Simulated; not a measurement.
# LaNi2Si2: the cost of one run

Program: an electronic-structure code. Level of theory: DFT PBE + D4, scalar-relativistic, plane waves, PAW. These are calculated values, not measurements.

2 further runs of the same task are left out: 1 that didn't finish, 1 set aside as unsound or not needed. Runs told in other sessions of the task aren't counted.

### 1 The system as given

The structure is tetragonal, space group I4/mmm (No. 139). The conventional cell has a = 4.100 Å, b = 4.100 Å, c = 9.710 Å, α = 90.00°, β = 90.00°, γ = 90.00°. La (site symmetry 4/mmm) has 10 Si at 3.17 to 3.57 Å and 8 Ni at 3.18 Å in its first shell of neighbours. Around Ni (site symmetry -4m2) lie 4 Si at 2.35 Å. Si (site symmetry 4mm) is surrounded by 4 Ni at 2.35 Å and 1 Si at 2.57 Å and 4 La at 3.17 Å.

As a file:

```
La Ni Si
1.0
    -2.05019    2.05019    4.85520
     2.05019   -2.05019    4.85520
     2.05019    2.05019   -4.85520
La Ni Si
1 2 2
Direct
  0.00000 0.00000 0.00000
  0.75000 0.25000 0.50000
  0.25000 0.75000 0.50000
  0.36753 0.36753 0.00000
  0.63247 0.63247 0.00000
```

At PBE, an earlier run found 0.88 GPa for this cell of 16.326 Å³/atom (8×8×8 mesh), metallic, no moment left.

### 2 At the given cell

input.yaml reads:

```yaml
crystal:
  lattice:
    - [-2.0501905341, 2.0501905341, 4.8551950021]
    - [2.0501905341, -2.0501905341, 4.8551950021]
    - [2.0501905341, 2.0501905341, -4.8551950021]
  atoms:
    - { symbol: La, position: [0.0, 0.0, 0.0] }
    - { symbol: Ni, position: [0.75, 0.25, 0.5], spin: 0.05 }
    - { symbol: Ni, position: [0.25, 0.75, 0.5], spin: -0.05 }
    - { symbol: Si, position: [0.3675333145, 0.3675333145, 0.0] }
    - { symbol: Si, position: [0.6324666855, 0.6324666855, 0.0] }
basis:
  ecutwfc: 420
  ecutrho_ratio: 4
kpoints:
  mp_grid: { grid: [8, 8, 8] }
hamiltonian:
  xc: pbe
  dispersion: d4
scf:
  occupations: { method: gaussian, width: 0.05 }
output:
  forces: true
  stress: true
  eigenvalues: true
  populations: true
magnetization:
  spin_polarized: true
relax:
  f_tol: 0.02
  max_steps: 40
  cell: { stress_tol: 0.2, fix: [volume] }
checkpoint:
  read: start.run
  write: ck
  compress: false
  write_wavefunctions: false
  write_every: 100000
```

start.run holds the state of a PBE run on this cell.

Command:

```bash
dft run input.yaml --threads 8 --pin off --max-ram 12288MiB --backend cpu --events-out ev --progress --plain --runs-dir out
```

Q: Estimate wall time and peak memory on 8 threads of Arm Neoverse V1, shared host.

About 10 s, with a peak of 0.55 GiB.
